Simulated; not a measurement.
# 6 H2O + 1 Na + 1 OH in a periodic box: molecular dynamics, part 2 of 3

Aim: see how the packed molecules move, order and perhaps react. The start is relaxed first. Runs: 80 steps of 0.75 fs under a Langevin thermostat at 300 K; 110 steps of 0.5 fs under a Langevin thermostat at 300 K. The molecules were packed at random to 0.844 g/cm³.

DFT r2SCAN, plane waves, PAW, scalar-relativistic, no spin polarisation. The steps go on from the part before.

## 6. What the atoms did

One step in 4; energies are changes from step 0; msd is the mean square displacement from the start, the centre of mass held:

| time (fs) | T (K) | potential energy change (meV/atom) | msd H (Å²) | msd O (Å²) | msd Na (Å²) |
| --- | --- | --- | --- | --- | --- |
| 0.0 | 286 | 0.0 | 0.000 | 0.000 | 0.000 |
| 3.0 | 229 | 8.5 | 0.003 | 0.000 | 0.000 |
| 6.0 | 237 | 10.5 | 0.009 | 0.002 | 0.000 |
| 9.0 | 215 | 15.8 | 0.017 | 0.003 | 0.000 |
| 12.0 | 255 | 12.3 | 0.026 | 0.006 | 0.001 |
| 15.0 | 241 | 15.2 | 0.037 | 0.008 | 0.001 |
| 18.0 | 216 | 19.4 | 0.049 | 0.012 | 0.002 |
| 21.0 | 208 | 24.2 | 0.064 | 0.015 | 0.004 |
| 24.0 | 240 | 20.9 | 0.076 | 0.018 | 0.006 |
| 27.0 | 268 | 19.1 | 0.083 | 0.023 | 0.008 |
| 30.0 | 308 | 16.1 | 0.090 | 0.027 | 0.010 |
| 33.0 | 274 | 21.0 | 0.099 | 0.033 | 0.012 |
| 36.0 | 289 | 17.5 | 0.112 | 0.038 | 0.015 |
| 39.0 | 285 | 17.3 | 0.125 | 0.043 | 0.016 |
| 42.0 | 308 | 15.6 | 0.138 | 0.048 | 0.018 |
| 45.0 | 244 | 24.7 | 0.153 | 0.054 | 0.021 |
| 48.0 | 240 | 24.1 | 0.169 | 0.059 | 0.024 |
| 51.0 | 225 | 26.4 | 0.182 | 0.063 | 0.026 |
| 54.0 | 289 | 21.3 | 0.184 | 0.067 | 0.027 |
| 57.0 | 263 | 27.3 | 0.184 | 0.071 | 0.030 |
| 60.0 | 284 | 29.4 | 0.189 | 0.074 | 0.033 |

time (fs), T (K) and a bar:
```
      0.0        286 #######################
      2.2        254 ##############
      5.2        238 #########
      7.5        213 ##
     10.5        229 #######
     12.8        248 ############
     15.8        206 
     18.0        216 ###
     21.0        208 
     23.2        257 ###############
     26.2        263 #################
     28.5        279 #####################
     31.5        298 ###########################
     33.8        278 #####################
     36.8        300 ############################
     39.0        285 #######################
     42.0        308 ##############################
     44.2        277 #####################
     47.2        237 #########
     49.5        243 ###########
     52.5        243 ###########
     54.8        289 ########################
     57.8        245 ############
     60.0        284 #######################
```

Pair distribution over the second half of the run:

| r (Å) | g H–H | g O–H | g O–O |
| --- | --- | --- | --- |
| 0.68 | 0.00 | 0.00 | 0.00 |
| 0.84 | 0.00 | 2.45 | 0.00 |
| 1.00 | 0.00 | 18.16 | 0.00 |
| 1.16 | 0.00 | 0.62 | 0.00 |
| 1.32 | 0.02 | 0.03 | 0.00 |
| 1.48 | 2.51 | 0.52 | 0.00 |
| 1.64 | 2.03 | 1.61 | 0.00 |
| 1.80 | 0.21 | 1.03 | 0.00 |
| 1.96 | 1.27 | 0.58 | 0.00 |
| 2.12 | 1.41 | 0.28 | 0.00 |
| 2.28 | 0.97 | 0.31 | 0.00 |
| 2.44 | 0.83 | 0.14 | 0.32 |
| 2.60 | 0.92 | 0.15 | 2.39 |
| 2.76 | 0.84 | 0.36 | 2.96 |
| 2.92 | 0.64 | 1.18 | 1.28 |
| 3.08 | 0.67 | 1.33 | 0.88 |
| 3.24 | 1.46 | 1.47 | 1.66 |

First peaks of g(r) (not always the tallest), and, where a minimum follows, the mean number of second-named atoms round a first-named one up to the next minimum:

| pair | peak (Å) | height | minimum (Å) | neighbours |
| --- | --- | --- | --- | --- |
| H–H | 1.56 | 3.2 | 1.80 | 0.9 |
| O–H | 1.00 | 18.2 | 1.24 | 1.9 |
| O–O | 2.68 | 3.3 | - | - |

## 7. Snapshots as a file

Extended XYZ, with forces in eV/Å:

```xyz
21
Lattice="6.628 0.000 0.000 0.000 6.628 0.000 0.000 0.000 6.628" Properties=species:S:1:pos:R:3:forces:R:3 pbc="T T T" time_fs=12.0 T=255 dE=0.2586
O     5.064   -0.402    3.575   -1.070   -0.052   -0.024
H     5.650    0.207    3.087    0.347    0.226   -0.372
H     4.331   -0.663    2.966    0.831   -0.059    0.272
O     4.038    1.613    5.743    0.364    0.361   -0.725
H     4.085    1.158    6.589    0.230   -0.234   -0.340
H     4.598    1.166    5.065   -0.532   -0.093    0.928
O     2.511    5.352    5.524    0.313    0.075   -0.132
H     2.622    5.984    4.795   -0.176   -0.311    0.447
H     1.670    4.883    5.336   -0.108    0.179   -0.259
O     0.239    1.136    2.225   -0.066    0.443    0.443
H     0.677    0.636    1.546    0.256   -0.228   -0.346
H     0.893    1.890    2.488   -0.233   -0.036   -0.028
O     3.433    4.490    1.579    0.155    0.641   -0.322
H     2.877    4.993    0.963    0.020   -0.177    0.259
H     2.776    4.001    2.204   -0.143   -0.386   -0.227
O     6.650    4.274    4.644   -0.268    0.373   -1.413
H     7.198    3.798    3.906   -0.062    0.151    0.839
H     6.159    4.981    4.114    0.541   -0.764    0.768
Na    4.537    3.946    5.991   -0.028   -0.068    0.031
O     1.798    3.106    2.970    0.230   -0.476    0.750
H     2.372    2.662    3.632   -0.601    0.435   -0.548
21
Lattice="6.628 0.000 0.000 0.000 6.628 0.000 0.000 0.000 6.628" Properties=species:S:1:pos:R:3:forces:R:3 pbc="T T T" time_fs=24.0 T=240 dE=0.4391
O     5.070   -0.371    3.593   -2.025   -0.599    0.127
H     5.628    0.239    3.120    1.305    1.055   -0.712
H     4.334   -0.560    2.957    0.734   -0.367    0.598
O     4.088    1.573    5.702    1.341   -0.457   -0.988
H     4.322    1.043    6.465   -0.307    0.066    0.580
H     4.698    1.137    5.042   -1.030    0.594    0.309
O     2.503    5.398    5.490   -0.023    0.062   -0.596
H     2.578    5.930    4.678    0.133   -0.122    0.605
H     1.639    4.959    5.335   -0.070   -0.046    0.036
O     0.260    1.111    2.298    0.088    0.747    0.328
H     0.671    0.461    1.732    0.388    0.112   -0.125
H     0.919    1.911    2.483   -0.362   -0.592   -0.180
O     3.394    4.555    1.585   -0.775    0.463   -0.596
H     2.861    5.116    0.985    0.374   -0.378    0.409
H     2.643    3.957    2.093    0.697    0.069    0.133
O     6.657    4.339    4.596   -0.145   -0.026    0.310
H     7.217    3.890    3.884   -0.234    0.235    0.085
H     6.104    5.059    4.207    0.542   -0.481   -0.350
Na    4.495    3.975    6.010   -0.099   -0.161    0.070
O     1.809    3.148    2.914   -0.700   -0.152   -0.089
H     2.343    2.769    3.615    0.169   -0.024    0.047
21
Lattice="6.628 0.000 0.000 0.000 6.628 0.000 0.000 0.000 6.628" Properties=species:S:1:pos:R:3:forces:R:3 pbc="T T T" time_fs=36.0 T=289 dE=0.3675
O     5.029   -0.305    3.619   -0.856   -0.491   -0.435
H     5.689    0.262    3.142   -0.041   -0.065   -0.251
H     4.483   -0.818    2.960    0.622    0.703    0.407
O     4.189    1.544    5.677    0.266    0.112   -1.082
H     4.476    1.064    6.460    0.059   -0.192   -0.415
H     4.468    1.041    4.850   -0.249    0.296    1.516
O     2.501    5.414    5.424    0.873    0.579   -0.426
H     2.600    5.948    4.606   -0.203   -0.523    0.908
H     1.598    5.071    5.393   -0.495   -0.245   -0.447
O     0.274    1.056    2.328    0.195   -0.287   -0.218
H     0.851    0.384    1.952   -0.102    0.012   -0.027
H     0.891    1.840    2.474   -0.042    0.558    0.225
O     3.345    4.645    1.557    1.646    1.113   -0.942
H     2.824    5.253    1.009   -0.125   -0.593    0.396
H     2.788    3.970    2.057   -1.298   -0.168    0.336
O     6.660    4.348    4.590    0.054   -0.166   -0.482
H     7.198    3.940    3.837    0.295   -0.394    0.509
H     6.180    5.035    4.098   -0.252    0.340    0.325
Na    4.471    3.974    6.043   -0.093   -0.164   -0.091
O     1.772    3.198    2.842    0.040   -0.598    0.447
H     2.297    2.825    3.568   -0.293    0.176   -0.254
21
Lattice="6.628 0.000 0.000 0.000 6.628 0.000 0.000 0.000 6.628" Properties=species:S:1:pos:R:3:forces:R:3 pbc="T T T" time_fs=48.0 T=240 dE=0.5062
O     4.999   -0.232    3.619    0.226   -0.709   -0.671
H     5.739    0.299    3.174   -0.483   -0.264    0.062
H     4.710   -0.913    2.961   -0.148    0.922    0.309
O     4.314    1.546    5.629   -0.078   -0.031   -0.132
H     4.705    1.015    6.325    0.015    0.077    0.241
H     4.267    0.904    4.891    0.201    0.371    0.016
O     2.507    5.401    5.404    0.101    0.636   -1.190
H     2.619    5.873    4.552    0.535   -0.190    0.733
H     1.581    5.155    5.248   -0.489   -0.681    0.414
O     0.286    1.023    2.322   -0.750   -0.305    0.093
H     0.955    0.410    2.009    0.204    0.435    0.059
H     0.692    1.915    2.533    0.787    0.062   -0.293
O     3.375    4.724    1.535   -0.954    0.027    0.026
H     2.690    5.249    1.088    0.742    0.182   -0.243
H     2.682    4.129    2.064    0.551   -0.530    0.203
O     6.643    4.338    4.592   -0.733    0.461    1.212
H     7.197    3.832    3.969    0.423   -0.176   -1.033
H     6.183    5.048    4.112    0.182   -0.060   -0.037
Na    4.463    3.972    6.064   -0.154   -0.178   -0.055
O     1.696    3.236    2.769   -0.133   -0.276    0.822
H     2.181    2.848    3.519   -0.043    0.226   -0.536
21
Lattice="6.628 0.000 0.000 0.000 6.628 0.000 0.000 0.000 6.628" Properties=species:S:1:pos:R:3:forces:R:3 pbc="T T T" time_fs=60.0 T=284 dE=0.6168
O     4.989   -0.227    3.582    0.180   -0.635   -0.718
H     5.805    0.255    3.226   -0.681   -0.260   -0.107
H     4.675   -0.824    2.851    0.084    0.837    0.565
O     4.409    1.579    5.603   -0.088    0.208    0.307
H     4.879    1.055    6.261   -0.058    0.073   -0.119
H     4.303    0.982    4.843    0.318    0.073   -0.033
O     2.488    5.393    5.331    0.325    0.071   -0.292
H     2.897    5.885    4.586   -0.898   -0.593    0.543
H     1.578    5.059    5.093    0.782    0.374   -0.168
O     0.287    1.028    2.314    1.325    0.836   -0.258
H     1.147    0.738    1.961   -0.669   -0.639    0.029
H     0.681    1.967    2.518   -0.483    0.095    0.153
O     3.387    4.795    1.532    1.060   -0.028   -0.024
H     2.744    5.372    1.101   -0.086   -0.482    0.179
H     2.910    4.095    2.081   -0.971    0.400   -0.363
O     6.621    4.287    4.622    0.183   -0.026    0.063
H     7.171    3.889    3.890    0.525   -0.871   -0.173
H     6.261    4.997    4.092   -0.761    0.879    0.161
Na    4.484    3.958    6.080   -0.140   -0.104   -0.130
O     1.629    3.241    2.760    0.525   -0.616    1.281
H     2.107    2.844    3.529   -0.470    0.407   -0.897
```

Reading of run 1. Against a set 300 K the second half averages 272 K with a spread of 27 K (in equilibrium 21 atoms would scatter by about 53 K, over a far longer run). Over the second half H atoms stand 0.4 Å (root mean square) from where they began, and the farthest move is 1.0 Å.

## 8. Run 2

110 steps of 0.5 fs under a Langevin thermostat at 300 K, starting from the last frame of an earlier run, with new velocities. H is given a mass of 2.014 u.

input.yaml

```yaml
accuracy: low
crystal:
  lattice:
    - [6.628223, 0.0, 0.0]
    - [0.0, 6.628223, 0.0]
    - [0.0, 0.0, 6.628223]
  atoms:
    - { symbol: O, position: [0.75269796, -0.03421286, 0.54038456] }
    - { symbol: H, position: [0.87574748, 0.03849765, 0.48667345] }
    - { symbol: H, position: [0.70529164, -0.12429093, 0.43010741] }
    - { symbol: O, position: [0.66514828, 0.23827947, 0.84531908] }
    - { symbol: H, position: [0.73612783, 0.15917041, 0.94454224] }
    - { symbol: H, position: [0.64917177, 0.14822109, 0.73072178] }
    - { symbol: O, position: [0.3752967, 0.81367932, 0.80434023] }
    - { symbol: H, position: [0.43701679, 0.88781703, 0.69186294] }
    - { symbol: H, position: [0.238076, 0.76320068, 0.76836859] }
    - { symbol: O, position: [0.04330567, 0.15506123, 0.34906443] }
    - { symbol: H, position: [0.17304117, 0.11128485, 0.29586744] }
    - { symbol: H, position: [0.10277789, 0.29675313, 0.37985781] }
    - { symbol: O, position: [0.51093296, 0.72335443, 0.23106902] }
    - { symbol: H, position: [0.41397023, 0.81040736, 0.16604554] }
    - { symbol: H, position: [0.43899098, 0.61780875, 0.31390951] }
    - { symbol: O, position: [0.99896838, 0.64671588, 0.6973318] }
    - { symbol: H, position: [1.08186293, 0.58667723, 0.58695926] }
    - { symbol: H, position: [0.94457808, 0.75393823, 0.61734901] }
    - { symbol: Na, position: [0.67650061, 0.59719078, 0.91735119] }
    - { symbol: O, position: [0.24576072, 0.48902243, 0.41637063] }
    - { symbol: H, position: [0.31780024, 0.42911992, 0.53241006] }
basis:
  ecutwfc: 500.0
kpoints:
  mp_grid: { grid: [1, 1, 1] }
hamiltonian:
  xc: r2scan
scf:
  occupations: { method: fermi_dirac, width: 0.05 }
  lower_state_search: "off"
md:
  timestep: 0.5
  n_steps: 110
  ensemble: nvt_langevin
  temperature: 300.0
  initial_velocities: maxwell_boltzmann
  seed: 703159
  friction: 0.01
  masses: [{ species: H, mass: 2.014 }]
```

Run with:

```
$ dft run input.yaml --threads 1 --pin off --max-ram 3072MiB --backend cpu --events-out ev --progress --plain --runs-dir out
```

The log of the run, cut to the lines that bear on the results:

```text
Warning: md: disabling space-group detection — thermal motion breaks the input geometry's symmetry, so no spatial operation reduces the k-mesh or symmetrises the density; time reversal is kept, so that k and −k are solved as one point where they differ and the mesh holds both, and exact [...]
settings of this run that can trade accuracy for cost: accuracy: low. Do not mix this run's numbers with those of runs without the same settings; the input reference describes each key
Warning: RAYON_NUM_THREADS=1 ignored (pool sized by the plan → 1); use --threads N
[...]
Pseudopotentials: kind: paw
[...]
Bands: 53, of which v1, the nominal top of the filled ones, is band 32 counted from 1 (31 counted from 0)
Symmetry: 1 space group operations
k-points: 1
[...]
SCF iter   1: F=-5678.737896 eV  HF=-5679.099216 eV  |F-HF|=3.61e-1  |Δ(HF+E_count)|=         —  Δρ=5.87e-3  dr2=1.02e-1  dr2_τ=9.57e-1  ethr=1.77e-3  ⟨swp⟩=6.0  Hψ=250  notcnv=0  defer=6
[...]
md step     0: t =     0.00 fs  T =   285.7 K  F+E_penalty+E_count = -5678.78262787 eV  E_kin = 0.775560 eV  (9 SCF iters)
[...]
md step     5: t =     2.50 fs  T =   281.3 K  F+E_penalty+E_count = -5678.73201542 eV  E_kin = 0.763711 eV  (5 SCF iters)
md step     6: t =     3.00 fs  T =   279.0 K  F+E_penalty+E_count = -5678.74640018 eV  E_kin = 0.757285 eV  (5 SCF iters)
```

## 9. The log goes on: dynamics from the last frame of the run before

Output, continued, cut to the lines that bear on the results:

```text
md step     7: t =     3.50 fs  T =   292.6 K  F+E_penalty+E_count = -5678.77241239 eV  E_kin = 0.794301 eV  (5 SCF iters)
[...]
md step    24: t =    12.00 fs  T =   309.4 K  F+E_penalty+E_count = -5678.80323488 eV  E_kin = 0.839901 eV  (5 SCF iters)
[...]
md step    41: t =    20.50 fs  T =   379.2 K  F+E_penalty+E_count = -5678.91076104 eV  E_kin = 1.029189 eV  (5 SCF iters)
[...]
  atom   6  H      0.19748859     0.49305744     1.30136782
  atom   7  O      0.62147715    -0.11557423     0.98283904
  atom   8  H     -0.33056960     0.20659706    -0.60155213
[...]
--- MD trajectory: 110 steps, t = 0.0 → 55.0 fs ---
  final state: T = 307.2 K   F+E_penalty+E_count = -5678.72413048 eV   E_kin = 0.833764 eV
settings of this run that can trade accuracy for cost: accuracy: low. Do not mix this run's numbers with those of runs without the same settings; the input reference describes each key
```

Wall time 19 min (1 thread of Arm Neoverse V1, shared host); peak memory 0.64 GiB.

## 10. Frames and traces

One step in 5; energies are changes from step 0; msd is the mean square displacement from the start, the centre of mass held:

| time (fs) | T (K) | potential energy change (meV/atom) | msd H (Å²) | msd Na (Å²) | msd O (Å²) |
| --- | --- | --- | --- | --- | --- |
| 0.0 | 286 | 0.0 | 0.000 | 0.000 | 0.000 |
| 2.5 | 281 | 2.4 | 0.002 | 0.000 | 0.000 |
| 5.0 | 315 | -4.1 | 0.008 | 0.001 | 0.001 |
| 7.5 | 322 | -4.0 | 0.018 | 0.002 | 0.002 |
| 10.0 | 308 | -0.5 | 0.030 | 0.003 | 0.004 |
| 12.5 | 319 | -1.4 | 0.044 | 0.006 | 0.005 |
| 15.0 | 343 | -1.5 | 0.059 | 0.009 | 0.007 |
| 17.5 | 387 | -4.5 | 0.077 | 0.012 | 0.009 |
| 20.0 | 388 | -6.5 | 0.098 | 0.017 | 0.012 |
| 22.5 | 384 | -4.7 | 0.120 | 0.023 | 0.015 |
| 25.0 | 310 | 1.7 | 0.144 | 0.029 | 0.018 |
| 27.5 | 276 | 8.7 | 0.164 | 0.035 | 0.022 |
| 30.0 | 224 | 13.1 | 0.181 | 0.043 | 0.026 |
| 32.5 | 235 | 12.7 | 0.195 | 0.050 | 0.030 |
| 35.0 | 251 | 12.9 | 0.212 | 0.057 | 0.033 |
| 37.5 | 282 | 13.3 | 0.225 | 0.065 | 0.035 |
| 40.0 | 294 | 12.5 | 0.233 | 0.072 | 0.038 |
| 42.5 | 252 | 14.3 | 0.234 | 0.076 | 0.040 |
| 45.0 | 273 | 12.0 | 0.232 | 0.080 | 0.042 |
| 47.5 | 269 | 6.0 | 0.226 | 0.083 | 0.043 |
| 50.0 | 269 | 5.3 | 0.217 | 0.083 | 0.045 |
| 52.5 | 281 | 3.7 | 0.204 | 0.080 | 0.047 |
| 55.0 | 307 | 2.8 | 0.190 | 0.076 | 0.050 |

time (fs), T (K) and a bar:
```
      0.0        286 ##########
      2.5        281 #########
      5.0        315 ##############
      7.0        328 #################
      9.5        300 ############
     12.0        309 ##############
     14.5        336 ##################
     16.5        368 #######################
     19.0        412 ##############################
     21.5        382 #########################
     24.0        351 ####################
     26.5        292 ###########
     28.5        255 #####
     31.0        225 
     33.5        245 ###
     36.0        258 #####
     38.5        295 ###########
     40.5        280 #########
     43.0        260 ######
     45.5        277 ########
     48.0        266 #######
     50.0        269 #######
     52.5        281 #########
     55.0        307 #############
```

Pair distribution over the second half of the run:

| r (Å) | g H–H | g O–H | g O–O |
| --- | --- | --- | --- |
| 0.68 | 0.00 | 0.00 | 0.00 |
| 0.84 | 0.00 | 3.76 | 0.00 |
| 1.00 | 0.00 | 16.95 | 0.00 |
| 1.16 | 0.00 | 0.98 | 0.00 |
| 1.32 | 0.12 | 0.64 | 0.00 |
| 1.48 | 1.99 | 0.15 | 0.00 |
| 1.64 | 2.16 | 0.72 | 0.00 |
| 1.80 | 0.92 | 1.05 | 0.00 |
| 1.96 | 0.15 | 0.64 | 0.00 |
| 2.12 | 0.62 | 0.70 | 0.00 |
| 2.28 | 1.01 | 0.34 | 0.39 |
| 2.44 | 1.55 | 0.02 | 0.78 |
| 2.60 | 1.59 | 0.30 | 0.88 |
| 2.76 | 0.97 | 0.29 | 2.93 |
| 2.92 | 0.63 | 0.79 | 2.11 |
| 3.08 | 0.94 | 1.30 | 0.80 |
| 3.24 | 0.81 | 1.39 | 0.45 |

First peaks of g(r) (not always the tallest), and, where a minimum follows, the mean number of second-named atoms round a first-named one up to the next minimum:

| pair | peak (Å) | height | minimum (Å) | neighbours |
| --- | --- | --- | --- | --- |
| H–H | 1.56 | 3.1 | 1.96 | 1.1 |
| O–H | 1.00 | 16.9 | 1.48 | 2.0 |
| O–O | 2.84 | 3.1 | - | - |

(Continued in part 3 of 3.)
